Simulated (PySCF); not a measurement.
**C4H6B2O: electronic excitations at several levels of theory**

How much do the electronic excitations of C4H6B2O (`BOBC#CC=C`) depend on the level of theory, and what does each level cost?

Computed with PySCF 2.14.0, with density-fitted response routines of our own, on a single molecule in the gas phase. Atoms count from 0, in the outputs and in this text.

## 1. The molecule as given

13 atoms, charge 0, multiplicity 1; geometry from: GFN2-xTB. The atoms were then displaced at random by about 0.01 Å, so the start is not that level's minimum.

Bonds of the start (Å): B0–O1 1.29, O1–B2 1.31, B2–C3 1.48, C3–C4 1.25, C4–C5 1.40, C5–C6 1.31, B0–H7 1.18, B0–H8 1.22, B2–H9 1.20, C5–H10 1.09, C6–H11 1.08, C6–H12 1.09.

## 2. Geometry optimisation at PBE0-D3(BJ)/def2-SVP

Job settings and geometry (Å):

```
{"job": {"xc": "PBE0", "basis": "def2-SVP", "d3": "d3bj", "grid": 1, "shake": 0.01, "kind": "geom"}, "charge": 0, "multiplicity": 1}
B      3.091640     1.581220     0.231610
O      2.246610     0.702570     0.663790
B      1.410510    -0.208660     1.093680
C      0.176660    -0.535250     0.353480
C     -0.892840    -0.831720    -0.216470
C     -2.085280    -1.179500    -0.869840
C     -3.164010    -0.429980    -0.887340
H      3.953740     1.298840    -0.516550
H      2.947380     2.733530     0.597890
H      1.682740    -0.795630     2.107740
H     -2.063950    -2.148340    -1.359530
H     -4.060640    -0.740460    -1.394190
H     -3.236730     0.536490    -0.398340
```

Command:

```sh
$ OMP_NUM_THREADS=1 python probes_run.py task.json out
```

The driver reads the jobs from task.json and runs them one after another.

The log of the run:

```text
step   0  E = -280.39638665  max force = 0.063837
step   1  E = -280.40154246  max force = 0.010301
step   2  E = -280.40250042  max force = 0.007812
step   3  E = -280.40357968  max force = 0.006450
step   4  E = -280.40363829  max force = 0.004359
step   5  E = -280.40385244  max force = 0.000663
step   6  E = -280.40386884  max force = 0.000483
step   7  E = -280.40388719  max force = 0.000320
step   8  E = -280.40389935  max force = 0.000513
step   9  E = -280.40390698  max force = 0.000358
optimisation converged
```

It took 84 s on 1 thread of Arm Neoverse N1, shared host; peak memory 0.51 GiB.

The steps of the relaxation:

```
step  energy from step 0 (eV)  largest force component (eV/Å)
   0                   0.0000                          3.2826
   1                  -0.1403                          0.5297
   2                  -0.1664                          0.4017
   3                  -0.1957                          0.3317
   4                  -0.1973                          0.2241
   5                  -0.2032                          0.0341
   6                  -0.2036                          0.0248
   7                  -0.2041                          0.0165
   8                  -0.2044                          0.0264
   9                  -0.2046                          0.0184
```

Distances of close pairs at the start and the end, largest changes first:

```
  bond  before (Å)  after (Å)  change (Å)
 B2–C3       1.475      1.525      +0.049
 B0–O1       1.293      1.332      +0.039
 B0–H7       1.176      1.210      +0.034
 O1–B2       1.309      1.340      +0.031
 C5–C6       1.314      1.341      +0.028
 C3–C4       1.248      1.224      -0.024
C6–H11       1.076      1.092      +0.016
 C4–C5       1.403      1.419      +0.016
```

The final coordinates are the input of the step that follows.

```
                         at the end point                value
  point group (found at 0.08 Å tolerance)                   C1
rotational constants (GHz, main isotopes)  9.928, 0.918, 0.869
                        dipole moment (D)                 1.52
```

## 3. Ultraviolet spectrum: LDA/def2-SVPD

Job settings and geometry (Å):

```
{"job": {"kind": "uv", "xc": "LDA", "basis": "def2-SVPD", "ip": true}, "charge": 0, "multiplicity": 1}
B      3.140281     1.538768     0.360363
O      2.278190     0.604824     0.758491
B      1.402052    -0.331836     1.146111
C      0.123346    -0.575484     0.352573
C     -0.921601    -0.810481    -0.239299
C     -2.124986    -1.109341    -0.930311
C     -3.173081    -0.278108    -1.028625
H      4.023112     1.222495    -0.404822
H      3.012585     2.666292     0.781441
H      1.654086    -0.974409     2.139203
H     -2.174269    -2.102971    -1.392582
H     -4.075464    -0.583637    -1.562505
H     -3.159310     0.716252    -0.575882
```

Method: TDDFT LDA/def2-SVPD, vertical, gas phase, core orbitals frozen in the response.

The log of the run:

```text
coarse grid: 11328 points
cycle   1  E = -278.0061605879  dE =  5.781e-01  |g| = 7.212e-01  |ddm| = 1.804e+01
cycle   2  E = -277.4247278805  dE =  5.814e-01  |g| = 1.785e+00  |ddm| = 4.073e+00
cycle   3  E = -278.0864908786  dE = -6.618e-01  |g| = 3.689e-01  |ddm| = 1.906e+00
cycle   4  E = -278.1158329339  dE = -2.934e-02  |g| = 1.749e-01  |ddm| = 7.666e-01
cycle   5  E = -278.1207541163  dE = -4.921e-03  |g| = 1.222e-01  |ddm| = 4.043e-01
cycle   6  E = -278.1245689381  dE = -3.815e-03  |g| = 1.441e-02  |ddm| = 2.115e-01
cycle   7  E = -278.1246203178  dE = -5.138e-05  |g| = 7.175e-03  |ddm| = 8.914e-02
cycle   8  E = -278.1246326726  dE = -1.235e-05  |g| = 2.874e-03  |ddm| = 1.616e-02
cycle   9  E = -278.1246350426  dE = -2.370e-06  |g| = 9.973e-04  |ddm| = 5.104e-03
final grid: 110688 points
cycle  10  E = -278.2072560841  dE = -4.001e-05  |g| = 3.831e-03  |ddm| = 2.087e-01
cycle  11  E = -278.2072446477  dE =  1.144e-05  |g| = 7.453e-03  |ddm| = 2.406e-02
cycle  12  E = -278.2072590782  dE = -1.443e-05  |g| = 2.170e-03  |ddm| = 1.255e-02
cycle  13  E = -278.2072602456  dE = -1.167e-06  |g| = 5.681e-04  |ddm| = 3.928e-03
cycle  14  E = -278.2072602768  dE = -3.114e-08  |g| = 4.244e-04  |ddm| = 1.343e-03
cycle  15  E = -278.2072603269  dE = -5.013e-08  |g| = 7.775e-05  |ddm| = 6.457e-04
cycle  16  E = -278.2072603286  dE = -1.671e-09  |g| = 3.503e-05  |ddm| = 2.449e-04
cycle  17  E = -278.2072603288  dE = -2.622e-10  |g| = 1.143e-05  |ddm| = 6.236e-05
converged SCF energy = -278.2072603288

Static polarisability (au): isotropic 97.941, principal 62.566 76.461 154.797

Singlet excitations
state   eV       nm        f      main configurations
  1   3.8732    320.1   0.03360   H->L 0.77, H->L+1 0.18
  2   4.4114    281.1   0.00351   H->L+2 0.78, H->L+1 0.20
  3   4.5362    273.3   0.06787   H-1->L 0.78, H-1->L+1 0.16
  4   4.9782    249.1   0.05214   H-2->L 0.34, H->L+1 0.29, H-1->L+1 0.12
  5   5.1042    242.9   0.02373   H-1->L+2 0.61, H-1->L+1 0.27
  6   5.2475    236.3   0.09418   H-1->L+2 0.32, H-2->L 0.30, H-1->L+1 0.25
  7   5.4760    226.4   0.10622   H-3->L 0.65, H-2->L+1 0.19
  8   5.5852    222.0   0.29266   H-3->L 0.28, H-2->L+1 0.22, H->L+1 0.15
  9   5.8758    211.0   0.03175   H-2->L+2 0.74, H-2->L+1 0.17
 10   5.9773    207.4   0.23893   H-2->L+1 0.27, H-2->L+2 0.20, H-4->L 0.12

Triplet excitations (Tamm-Dancoff, eV): 3.2863 3.9806 4.0361 4.4014
Vertical ionisation energy (delta-SCF) = 9.3344 eV
Vertical electron affinity (delta-SCF) = 0.4261 eV
```

Run time: 2.1 min. Hardware: 1 thread of Arm Neoverse N1, shared host; peak memory 0.59 GiB.

The orbitals next to the gap, with their largest atomic shares:

```
orbital     eV                      atoms
 HOMO−3  -8.16  O1 30 %, B2 25 %, H9 21 %
 HOMO−2  -7.77  B0 20 %, C3 18 %, C4 13 %
 HOMO−1  -7.07  C4 23 %, C3 23 %, O1 15 %
   HOMO  -6.44  C3 26 %, C6 24 %, C4 22 %
   LUMO  -2.83  B2 21 %, C3 17 %, C4 16 %
 LUMO+1  -2.19  C6 16 %, C3 15 %, C5 14 %
 LUMO+2  -2.01   B0 44 %, O1 22 %, H7 9 %
```

With each of the 10 states as a Gaussian band of 0.4 eV half-width at 1/e, the curve within the window shown has maxima at 221 nm (ε 23,000) L/(mol cm). Beyond the last state computed it falls off for lack of states. The curve at chosen wavelengths:

| nm | ε (L/mol/cm) |
| --- | --- |
| 198 | 6658 |
| 205 | 13700 |
| 212 | 19630 |
| 220 | 22657 |
| 227 | 21359 |
| 234 | 17346 |
| 241 | 12730 |
| 249 | 8581 |
| 256 | 6310 |
| 263 | 5017 |
| 270 | 4245 |
| 278 | 3545 |
| 285 | 2955 |
| 292 | 2437 |
| 299 | 2062 |
| 307 | 1811 |
| 314 | 1679 |
| 321 | 1553 |
| 328 | 1391 |
| 336 | 1155 |
| 343 | 928 |
| 350 | 708 |
| 357 | 515 |
| 365 | 340 |
| 372 | 226 |
| 379 | 146 |

Further results of this job:

```
           property  computed
  dipole moment (D)      1.48
polarisability (Å³)     14.51
 HOMO–LUMO gap (eV)      3.61
      −ε(HOMO) (eV)      6.44
```

## 4. TDDFT and polarisability: PBE/def2-SVPD

The job, as its differences from that of step 3:

```diff
@@ -1,2 +1,2 @@
-{"job": {"kind": "uv", "xc": "LDA", "basis": "def2-SVPD", "ip": true}, "charge": 0, "multiplicity": 1}
+{"job": {"kind": "uv", "xc": "PBE", "basis": "def2-SVPD", "ip": true}, "charge": 0, "multiplicity": 1}
 B      3.140281     1.538768     0.360363
```

With the program's defaults for keys left out, this is: TDDFT PBE/def2-SVPD, vertical, gas phase, core orbitals frozen in the response.

The log of the run:

```text
coarse grid: 11328 points
cycle   1  E = -280.1950718079  dE =  6.008e-01  |g| = 7.174e-01  |ddm| = 1.471e+01
cycle   2  E = -279.6427373856  dE =  5.523e-01  |g| = 1.741e+00  |ddm| = 3.736e+00
cycle   3  E = -280.2748464128  dE = -6.321e-01  |g| = 3.604e-01  |ddm| = 1.901e+00
cycle   4  E = -280.3028709487  dE = -2.802e-02  |g| = 1.754e-01  |ddm| = 7.472e-01
cycle   5  E = -280.3081745304  dE = -5.304e-03  |g| = 1.152e-01  |ddm| = 3.984e-01
cycle   6  E = -280.3115609801  dE = -3.386e-03  |g| = 1.373e-02  |ddm| = 2.097e-01
cycle   7  E = -280.3116083464  dE = -4.737e-05  |g| = 6.797e-03  |ddm| = 7.888e-02
cycle   8  E = -280.3116196102  dE = -1.126e-05  |g| = 2.574e-03  |ddm| = 1.538e-02
cycle   9  E = -280.3116214881  dE = -1.878e-06  |g| = 9.562e-04  |ddm| = 4.713e-03
final grid: 110688 points
cycle  10  E = -280.3817808442  dE = -2.486e-05  |g| = 1.391e-02  |ddm| = 2.164e-01
cycle  11  E = -280.3816040880  dE =  1.768e-04  |g| = 3.166e-02  |ddm| = 5.606e-02
cycle  12  E = -280.3818154462  dE = -2.114e-04  |g| = 6.617e-03  |ddm| = 3.512e-02
cycle  13  E = -280.3818257063  dE = -1.026e-05  |g| = 2.358e-03  |ddm| = 1.279e-02
cycle  14  E = -280.3818271119  dE = -1.406e-06  |g| = 3.408e-04  |ddm| = 3.262e-03
cycle  15  E = -280.3818271417  dE = -2.982e-08  |g| = 1.472e-04  |ddm| = 9.158e-04
cycle  16  E = -280.3818271478  dE = -6.061e-09  |g| = 6.740e-05  |ddm| = 3.173e-04
cycle  17  E = -280.3818271491  dE = -1.249e-09  |g| = 1.003e-05  |ddm| = 1.096e-04
cycle  18  E = -280.3818271491  dE = -2.512e-11  |g| = 3.431e-06  |ddm| = 3.479e-05
converged SCF energy = -280.3818271491

Static polarisability (au): isotropic 96.304, principal 61.615 75.110 152.189

Singlet excitations
state   eV       nm        f      main configurations
  1   3.9142    316.8   0.03432   H->L 0.77, H->L+1 0.19
  2   4.4731    277.2   0.00368   H->L+2 0.79, H->L+1 0.19
  3   4.6153    268.6   0.05350   H-1->L 0.78, H-1->L+1 0.15
  4   5.0402    246.0   0.06957   H->L+1 0.31, H-2->L 0.26, H-1->L+1 0.18
  5   5.2016    238.4   0.02554   H-1->L+2 0.69, H-1->L+1 0.19, H-2->L 0.09
  6   5.3453    231.9   0.08807   H-2->L 0.41, H-1->L+2 0.25, H-1->L+1 0.22
  7   5.5888    221.8   0.10925   H-3->L 0.67, H-2->L+1 0.16
  8   5.6678    218.8   0.34912   H-3->L 0.27, H-2->L+1 0.21, H->L+1 0.14
  9   5.9925    206.9   0.08002   H-2->L+2 0.55, H-2->L+1 0.28
 10   6.0561    204.7   0.17173   H-2->L+2 0.40, H-2->L+1 0.18, H-4->L 0.14

Triplet excitations (Tamm-Dancoff, eV): 3.1558 3.9239 4.0141 4.4604
Vertical ionisation energy (delta-SCF) = 9.1040 eV
Vertical electron affinity (delta-SCF) = 0.2329 eV
```

Wall time 3.1 min (1 thread of Arm Neoverse N1, shared host); peak memory 0.7 GiB.

Key values: HOMO -6.25 eV, LUMO -2.59 eV; lowest singlet 3.91 eV.

## 5. TDDFT and polarisability: B3LYP/def2-SVPD

The job, as its differences from that of step 4:

```diff
@@ -1,2 +1,2 @@
-{"job": {"kind": "uv", "xc": "PBE", "basis": "def2-SVPD", "ip": true}, "charge": 0, "multiplicity": 1}
+{"job": {"kind": "uv", "xc": "B3LYP", "basis": "def2-SVPD", "ip": true}, "charge": 0, "multiplicity": 1}
 B      3.140281     1.538768     0.360363
```

With the program's defaults for keys left out, this is: TDDFT B3LYP/def2-SVPD, vertical, gas phase, core orbitals frozen in the response.

The log of the run:

```text
coarse grid: 11328 points
cycle   1  E = -280.6164455016  dE =  7.087e-01  |g| = 6.663e-01  |ddm| = 1.507e+01
cycle   2  E = -280.3899671692  dE =  2.265e-01  |g| = 1.251e+00  |ddm| = 2.864e+00
cycle   3  E = -280.7003047958  dE = -3.103e-01  |g| = 1.785e-01  |ddm| = 1.314e+00
cycle   4  E = -280.7070742028  dE = -6.769e-03  |g| = 8.506e-02  |ddm| = 3.669e-01
cycle   5  E = -280.7085012760  dE = -1.427e-03  |g| = 4.718e-02  |ddm| = 1.774e-01
cycle   6  E = -280.7090558596  dE = -5.546e-04  |g| = 3.868e-03  |ddm| = 9.398e-02
cycle   7  E = -280.7090596297  dE = -3.770e-06  |g| = 1.543e-03  |ddm| = 2.592e-02
final grid: 110688 points
cycle   8  E = -280.7731629978  dE = -3.399e-05  |g| = 3.414e-03  |ddm| = 2.683e-01
cycle   9  E = -280.7731602921  dE =  2.706e-06  |g| = 4.758e-03  |ddm| = 2.431e-02
cycle  10  E = -280.7731663841  dE = -6.092e-06  |g| = 1.133e-03  |ddm| = 1.012e-02
cycle  11  E = -280.7731666736  dE = -2.895e-07  |g| = 2.383e-04  |ddm| = 1.978e-03
cycle  12  E = -280.7731666803  dE = -6.660e-09  |g| = 1.734e-04  |ddm| = 6.525e-04
cycle  13  E = -280.7731666881  dE = -7.759e-09  |g| = 2.899e-05  |ddm| = 2.731e-04
cycle  14  E = -280.7731666883  dE = -2.101e-10  |g| = 1.102e-05  |ddm| = 7.485e-05
converged SCF energy = -280.7731666883

Static polarisability (au): isotropic 91.758, principal 60.522 72.634 142.119

Singlet excitations
state   eV       nm        f      main configurations
  1   4.1683    297.4   0.03729   H->L 0.76, H->L+1 0.16
  2   4.9590    250.0   0.01629   H-1->L 0.71, H->L+1 0.16
  3   5.3388    232.2   0.11786   H->L+1 0.47, H-1->L+1 0.26, H->L+2 0.10
  4   5.4787    226.3   0.02494   H->L+2 0.84
  5   5.8430    212.2   0.01476   H-1->L+2 0.64, H-2->L+2 0.18, H-1->L+1 0.08
  6   6.0240    205.8   0.67500   H-1->L+1 0.35, H-2->L 0.20, H-1->L 0.17
  7   6.2066    199.8   0.00365   H-3->L 0.77, H-2->L 0.09
  8   6.3957    193.9   0.22006   H-2->L 0.62, H-1->L+1 0.08
  9   6.5763    188.5   0.00198   H->L+3 0.83, H->L+4 0.10
 10   6.6420    186.7   0.01027   H-2->L+2 0.56, H-1->L+2 0.20, H-2->L+1 0.15

Triplet excitations (Tamm-Dancoff, eV): 3.2156 4.1378 4.2341 5.0359
Vertical ionisation energy (delta-SCF) = 9.1391 eV
Vertical electron affinity (delta-SCF) = 0.0847 eV
```

Run time: 3.2 min. Hardware: 1 thread of Arm Neoverse N1, shared host; peak memory 0.84 GiB.

Key values: HOMO -7.04 eV, LUMO -1.87 eV; lowest singlet 4.17 eV.

## 6. Excited states and response: PBE0/def2-SVPD

The job, as its differences from that of step 5:

```diff
@@ -1,2 +1,2 @@
-{"job": {"kind": "uv", "xc": "B3LYP", "basis": "def2-SVPD", "ip": true}, "charge": 0, "multiplicity": 1}
+{"job": {"kind": "uv", "xc": "PBE0", "basis": "def2-SVPD", "ip": true}, "charge": 0, "multiplicity": 1}
 B      3.140281     1.538768     0.360363
```

Level: TDDFT PBE0/def2-SVPD, vertical, gas phase, core orbitals frozen in the response.

The log of the run:

```text
coarse grid: 11328 points
cycle   1  E = -280.2799373577  dE =  7.362e-01  |g| = 5.900e-01  |ddm| = 1.157e+01
cycle   2  E = -280.1464093569  dE =  1.335e-01  |g| = 1.010e+00  |ddm| = 2.414e+00
cycle   3  E = -280.3481721427  dE = -2.018e-01  |g| = 1.415e-01  |ddm| = 1.124e+00
cycle   4  E = -280.3522957302  dE = -4.124e-03  |g| = 7.141e-02  |ddm| = 2.876e-01
cycle   5  E = -280.3534039480  dE = -1.108e-03  |g| = 3.246e-02  |ddm| = 1.456e-01
cycle   6  E = -280.3536638658  dE = -2.599e-04  |g| = 2.646e-03  |ddm| = 6.592e-02
cycle   7  E = -280.3536655973  dE = -1.732e-06  |g| = 1.043e-03  |ddm| = 1.635e-02
final grid: 110688 points
cycle   8  E = -280.4055643729  dE = -2.609e-05  |g| = 7.592e-03  |ddm| = 1.225e-01
cycle   9  E = -280.4055485140  dE =  1.586e-05  |g| = 1.202e-02  |ddm| = 2.675e-02
cycle  10  E = -280.4055770514  dE = -2.854e-05  |g| = 1.442e-03  |ddm| = 1.261e-02
cycle  11  E = -280.4055775282  dE = -4.768e-07  |g| = 5.284e-04  |ddm| = 3.611e-03
cycle  12  E = -280.4055775947  dE = -6.650e-08  |g| = 1.435e-04  |ddm| = 9.678e-04
cycle  13  E = -280.4055775996  dE = -4.951e-09  |g| = 3.085e-05  |ddm| = 2.758e-04
cycle  14  E = -280.4055775999  dE = -2.566e-10  |g| = 1.144e-05  |ddm| = 1.175e-04
converged SCF energy = -280.4055775999

Static polarisability (au): isotropic 90.595, principal 59.779 71.782 140.223

Singlet excitations
state   eV       nm        f      main configurations
  1   4.2562    291.3   0.03697   H->L 0.76, H->L+1 0.16
  2   5.0614    245.0   0.01855   H-1->L 0.70, H->L+1 0.16
  3   5.4627    227.0   0.14532   H->L+1 0.46, H-1->L+1 0.31, H->L 0.10
  4   5.7412    216.0   0.00435   H->L+2 0.82, H-1->L+2 0.09
  5   5.9620    208.0   0.01102   H-1->L+2 0.51, H-2->L+2 0.22, H->L+2 0.13
  6   6.1495    201.6   0.71731   H-1->L+1 0.37, H-1->L 0.17, H-2->L 0.14
  7   6.2864    197.2   0.01569   H-3->L 0.74, H-3->L+1 0.09, H-2->L 0.09
  8   6.5640    188.9   0.21239   H-2->L 0.68
  9   6.8319    181.5   0.00179   H->L+3 0.76, H->L+4 0.13
 10   6.8937    179.9   0.00786   H-2->L+2 0.49, H-1->L+2 0.30, H-2->L+1 0.14

Triplet excitations (Tamm-Dancoff, eV): 3.1669 4.1651 4.2241 5.0635
Vertical ionisation energy (delta-SCF) = 9.1561 eV
Vertical electron affinity (delta-SCF) = 0.0782 eV
```

Run time: 2.7 min. Hardware: 1 thread of Arm Neoverse N1, shared host; peak memory 0.84 GiB.

Key values: HOMO -7.27 eV, LUMO -1.69 eV; lowest singlet 4.26 eV.

## 7. Ultraviolet spectrum: BHandHLYP/def2-SVPD

The job, as its differences from that of step 6:

```diff
@@ -1,2 +1,2 @@
-{"job": {"kind": "uv", "xc": "PBE0", "basis": "def2-SVPD", "ip": true}, "charge": 0, "multiplicity": 1}
+{"job": {"kind": "uv", "xc": "BHandHLYP", "basis": "def2-SVPD", "ip": true}, "charge": 0, "multiplicity": 1}
 B      3.140281     1.538768     0.360363
```

Level: TDDFT BHandHLYP/def2-SVPD, vertical, gas phase, core orbitals frozen in the response.

The log of the run:

```text
coarse grid: 11328 points
cycle   1  E = -280.4795740178  dE =  8.998e-01  |g| = 5.742e-01  |ddm| = 1.145e+01
cycle   2  E = -280.4612715035  dE =  1.830e-02  |g| = 6.941e-01  |ddm| = 2.031e+00
cycle   3  E = -280.5525882690  dE = -9.132e-02  |g| = 8.331e-02  |ddm| = 8.785e-01
cycle   4  E = -280.5536276451  dE = -1.039e-03  |g| = 5.799e-02  |ddm| = 2.578e-01
cycle   5  E = -280.5544681556  dE = -8.405e-04  |g| = 1.524e-02  |ddm| = 1.274e-01
cycle   6  E = -280.5545247513  dE = -5.660e-05  |g| = 1.691e-03  |ddm| = 3.661e-02
cycle   7  E = -280.5545258121  dE = -1.061e-06  |g| = 5.521e-04  |ddm| = 9.003e-03
final grid: 110688 points
cycle   8  E = -280.5970923094  dE = -1.622e-05  |g| = 1.515e-03  |ddm| = 1.550e-01
cycle   9  E = -280.5970927654  dE = -4.560e-07  |g| = 9.684e-04  |ddm| = 1.414e-02
cycle  10  E = -280.5970930353  dE = -2.698e-07  |g| = 1.929e-04  |ddm| = 2.751e-03
cycle  11  E = -280.5970930391  dE = -3.806e-09  |g| = 1.850e-04  |ddm| = 5.984e-04
cycle  12  E = -280.5970930479  dE = -8.815e-09  |g| = 2.208e-05  |ddm| = 3.579e-04
cycle  13  E = -280.5970930481  dE = -2.134e-10  |g| = 1.467e-05  |ddm| = 8.573e-05
converged SCF energy = -280.5970930481

Static polarisability (au): isotropic 86.796, principal 58.753 69.639 131.998

Singlet excitations
state   eV       nm        f      main configurations
  1   4.4212    280.4   0.03612   H->L 0.71, H->L+1 0.11
  2   5.2439    236.4   0.00715   H-1->L 0.61, H->L+1 0.23
  3   5.6028    221.3   0.15698   H->L+1 0.31, H-1->L+1 0.31, H->L 0.10
  4   6.2763    197.5   0.00190   H-2->L+2 0.48, H-1->L+2 0.26, H-2->L+1 0.11
  5   6.5510    189.3   0.88709   H-1->L+1 0.37, H-1->L 0.14, H->L+1 0.13
  6   6.8341    181.4   0.03143   H->L+2 0.26, H->L+3 0.22, H-3->L 0.19
  7   6.8730    180.4   0.02544   H-3->L 0.30, H->L+2 0.25, H-4->L 0.16
  8   6.9765    177.7   0.00202   H->L+3 0.39, H->L+2 0.30, H->L+4 0.17
  9   7.5364    164.5   0.11677   H-2->L 0.52, H-4->L 0.20
 10   7.6149    162.8   0.02861   H->L+4 0.35, H->L+5 0.29, H->L+3 0.14

Triplet excitations (Tamm-Dancoff, eV): 3.1747 4.3210 4.3645 5.2391
Vertical ionisation energy (delta-SCF) = 9.0485 eV
```

It took 1.8 min on 1 thread of Arm Neoverse N1, shared host; peak memory 0.84 GiB.

This run: HOMO -8.12 eV, LUMO -0.63 eV; lowest singlet 4.42 eV.

## 8. Ultraviolet spectrum: CAM-B3LYP/def2-SVPD

The job, as its differences from that of step 7:

```diff
@@ -1,2 +1,2 @@
-{"job": {"kind": "uv", "xc": "BHandHLYP", "basis": "def2-SVPD", "ip": true}, "charge": 0, "multiplicity": 1}
+{"job": {"kind": "uv", "xc": "CAM-B3LYP", "basis": "def2-SVPD", "ip": true}, "charge": 0, "multiplicity": 1}
 B      3.140281     1.538768     0.360363
```

With the program's defaults for keys left out, this is: TDDFT CAM-B3LYP/def2-SVPD, vertical, gas phase, core orbitals frozen in the response.

The log of the run:

```text
coarse grid: 11328 points
cycle   1  E = -280.4556091584  dE =  8.745e-01  |g| = 6.212e-01  |ddm| = 1.425e+01
cycle   2  E = -280.3988611081  dE =  5.675e-02  |g| = 8.671e-01  |ddm| = 2.255e+00
cycle   3  E = -280.5374956421  dE = -1.386e-01  |g| = 7.862e-02  |ddm| = 1.002e+00
cycle   4  E = -280.5386614870  dE = -1.166e-03  |g| = 4.809e-02  |ddm| = 3.267e-01
cycle   5  E = -280.5391956790  dE = -5.342e-04  |g| = 1.995e-02  |ddm| = 1.340e-01
cycle   6  E = -280.5392884996  dE = -9.282e-05  |g| = 2.107e-03  |ddm| = 4.350e-02
cycle   7  E = -280.5392900100  dE = -1.510e-06  |g| = 7.335e-04  |ddm| = 1.347e-02
final grid: 110688 points
cycle   8  E = -280.6042903962  dE = -2.891e-05  |g| = 1.840e-03  |ddm| = 2.127e-01
cycle   9  E = -280.6042910255  dE = -6.293e-07  |g| = 1.337e-03  |ddm| = 2.052e-02
cycle  10  E = -280.6042914858  dE = -4.604e-07  |g| = 2.554e-04  |ddm| = 4.176e-03
cycle  11  E = -280.6042914954  dE = -9.589e-09  |g| = 1.935e-04  |ddm| = 5.527e-04
cycle  12  E = -280.6042915022  dE = -6.825e-09  |g| = 1.465e-05  |ddm| = 2.409e-04
cycle  13  E = -280.6042915023  dE = -9.663e-11  |g| = 6.180e-06  |ddm| = 8.389e-05
converged SCF energy = -280.6042915023

Static polarisability (au): isotropic 88.752, principal 59.865 71.278 135.112

Singlet excitations
state   eV       nm        f      main configurations
  1   4.3886    282.5   0.03553   H->L 0.73, H->L+1 0.12
  2   5.1946    238.7   0.01174   H-1->L 0.62, H->L+1 0.21
  3   5.5867    221.9   0.15565   H->L+1 0.35, H-1->L+1 0.30, H->L 0.10
  4   5.9968    206.8   0.00289   H-2->L+2 0.43, H-1->L+2 0.34, H-2->L+1 0.10
  5   6.4033    193.6   0.75221   H-1->L+1 0.35, H-3->L 0.15, H-1->L 0.12
  6   6.5561    189.1   0.16815   H-3->L 0.56, H-3->L+1 0.14
  7   6.7943    182.5   0.00061   H->L+2 0.50, H->L+3 0.27, H->L+4 0.09
  8   6.9258    179.0   0.00348   H->L+3 0.35, H->L+2 0.33, H->L+4 0.18
  9   7.2878    170.1   0.11318   H-2->L 0.73
 10   7.5611    164.0   0.02645   H-4->L 0.24, H->L+5 0.16, H->L+4 0.13

Triplet excitations (Tamm-Dancoff, eV): 3.2546 4.3013 4.3446 5.2230
Vertical ionisation energy (delta-SCF) = 9.2511 eV
Vertical electron affinity (delta-SCF) = -0.0325 eV
```

Run time: 2.9 min. Hardware: 1 thread of Arm Neoverse N1, shared host; peak memory 0.98 GiB.

In short: HOMO -8.49 eV, LUMO -0.58 eV; lowest singlet 4.39 eV.

(Continued in part 2 of 2.)
